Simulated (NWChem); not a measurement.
# Total energies of ethylene glycol (C2H6O2)

```xyz
10

O      1.3394    -0.5140     0.0167
C      0.6212     0.6720    -0.2370
C     -0.8180     0.2591    -0.4526
O     -1.3084    -0.4350     0.6556
H      2.2021    -0.2896     0.3758
H      0.6709     1.3635     0.6262
H      1.0037     1.2079    -1.1282
H     -1.4438     1.1528    -0.6069
H     -0.8765    -0.3479    -1.3802
H     -0.6229    -1.0811     0.8715
```
Charge 0, spin multiplicity 1.

All runs are NWChem calculations. All single points use one geometry, from PBE0/def2-SVP, a minimum by its harmonic frequencies. It is one conformer; others weren't searched.

Basis set: 6-311G** (108 functions).

```csv
method,total energy (Ha),relative cost
RHF,-228.99963,1
MP2,-229.70553,under 3
B2PLYP,-230.10507,under 3
PBE,-230.04698,under 3
B3LYP,-230.32243,under 3
LC-wPBE (omega 0.3 per bohr),-230.13168,9
```

Total energies of different functionals aren't comparable as a measure of quality: only differences taken within one method are. Relative cost: rough, from shared machines, SCF included, RHF = 1.

The correlated methods keep 4 core orbitals frozen. B3LYP has NWChem's definition, with VWN1-RPA local correlation. GW and range-separated runs recompute their integrals, the others keep them in memory, which bears on the times. The Pople sets run with spherical d functions.
